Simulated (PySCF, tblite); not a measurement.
**C₄H₁₁ClO₂Si₂: geometry, infrared bands and NMR shifts**

What infrared bands and NMR shifts should C₄H₁₁ClO₂Si₂ (`C[C@H](Cl)/C(=C/O[SiH3])O[SiH3]`) show?

Computed with tblite 0.8.0 and PySCF 2.14.0, with density-fitted response routines of our own, on a single molecule in the gas phase. Atoms are numbered from 0 throughout.

## 1. Starting geometry

20 atoms, charge 0, multiplicity 1; geometry from: force field or distance geometry start.

Bonds of the start (Å): C0–C1 1.52, C1–Cl2 1.74, C1–C3 1.49, C3–C4 1.34, C4–O5 1.40, O5–Si6 1.75, C3–O7 1.37, O7–Si8 1.72, C0–H9 1.14, C0–H10 1.11, C0–H11 1.11, C1–H12 1.13, C4–H13 1.08, Si6–H14 1.50, Si6–H15 1.45, Si6–H16 1.48, Si8–H17 1.48, Si8–H18 1.49, Si8–H19 1.48.

## 2. Optimising the geometry with GFN2-xTB

The job: settings as JSON, then the geometry in Å.

```
{"job": {"kind": "relax", "xc": "GFN2-xTB", "basis": "xTB"}, "charge": 0, "multiplicity": 1}
C     -2.438100    -0.954400    -0.192300
C     -1.793400     0.422100    -0.227700
Cl    -2.632400     1.574100    -1.227700
C     -0.378500     0.303700    -0.683600
C      0.154900    -0.888700    -0.989500
O      1.483600    -0.981000    -1.428500
Si     2.612700    -1.442500    -0.167600
O      0.442900     1.398100    -0.781900
Si     0.869400     2.383500     0.565800
H     -3.532600    -0.852300     0.091500
H     -1.917700    -1.663000     0.485100
H     -2.377300    -1.356700    -1.227500
H     -1.734600     0.740400     0.854200
H     -0.401100    -1.811200    -0.944900
H      2.058700    -0.896400     1.112700
H      3.968300    -1.003400    -0.418100
H      2.645600    -2.918200    -0.097400
H      1.326300     1.493200     1.656800
H     -0.312200     3.156700     1.040100
H      1.950300     3.306800     0.167800
```

The run is started by

```
> OMP_NUM_THREADS=1 python probes_run.py task.json out
```

This one command runs all jobs of the session in turn.

**Question.** This job is followed by: GFN2-xTB harmonic vibrations, gas phase; GIAO PBE0/pcSseg-1 NMR shielding, non-relativistic, gas phase. Predict these results of the whole session: strongest single infrared mode (GFN2-xTB); zero-point energy (GFN2-xTB); 13C shifts against TMS (PBE0/pcSseg-1); 1H shifts against TMS (PBE0/pcSseg-1, means over atoms taken as alike); 35Cl shifts against HCl (PBE0/pcSseg-1); 17O shifts against H2O (PBE0/pcSseg-1); 29Si shifts against TMS (PBE0/pcSseg-1).

As calculated:

| quantity | value |
| --- | --- |
| strongest single infrared mode (GFN2-xTB) | 835 cm⁻¹, 408 km/mol |
| zero-point energy (GFN2-xTB) | 85.1 kcal/mol |
| 13C shifts against TMS (PBE0/pcSseg-1) | 142.9, 134.5, 61.2, 22.8 ppm |
| 1H shifts against TMS (PBE0/pcSseg-1, means over atoms taken as alike) | 6.15, 5.15, 5.14, 4.57, 1.68 ppm |
| 35Cl shifts against HCl (PBE0/pcSseg-1) | 222 ppm |
| 17O shifts against H2O (PBE0/pcSseg-1) | 72.6, 63.1 ppm |
| 29Si shifts against TMS (PBE0/pcSseg-1) | -36.9, -42.3 ppm |

What this shows: The optimisation took 232 steps and gained 1.202 eV; among the close pairs (by a distance rule), O5–Si6 changed most, from 1.754 to 1.636 Å. No mode is imaginary among the 54: a minimum at this level. The strongest single mode, at 835 cm⁻¹, has its largest shares on H16, H15, H17 and H14 (the list is cut at 4 atoms). Unscaled tight-binding wavenumbers are off by several per cent, some by more. Its intensities can rank the bands wrongly. H13 (hydrogen on an alkene carbon bearing oxygen) lies farthest downfield among hydrogen, at 6.15 ppm; attached to an sp2 carbon and in the plane of the double bond. At PBE0/pcSseg-1: The widest tensor belongs to Cl2: span 493 ppm, with a paramagnetic part of -421 ppm.

Wall time with 20 atoms in the input: PBE0/pcSseg-1 NMR shielding in PySCF, 57 s, on one thread of Arm Neoverse V1. The hosts were shared, so the times are rough.
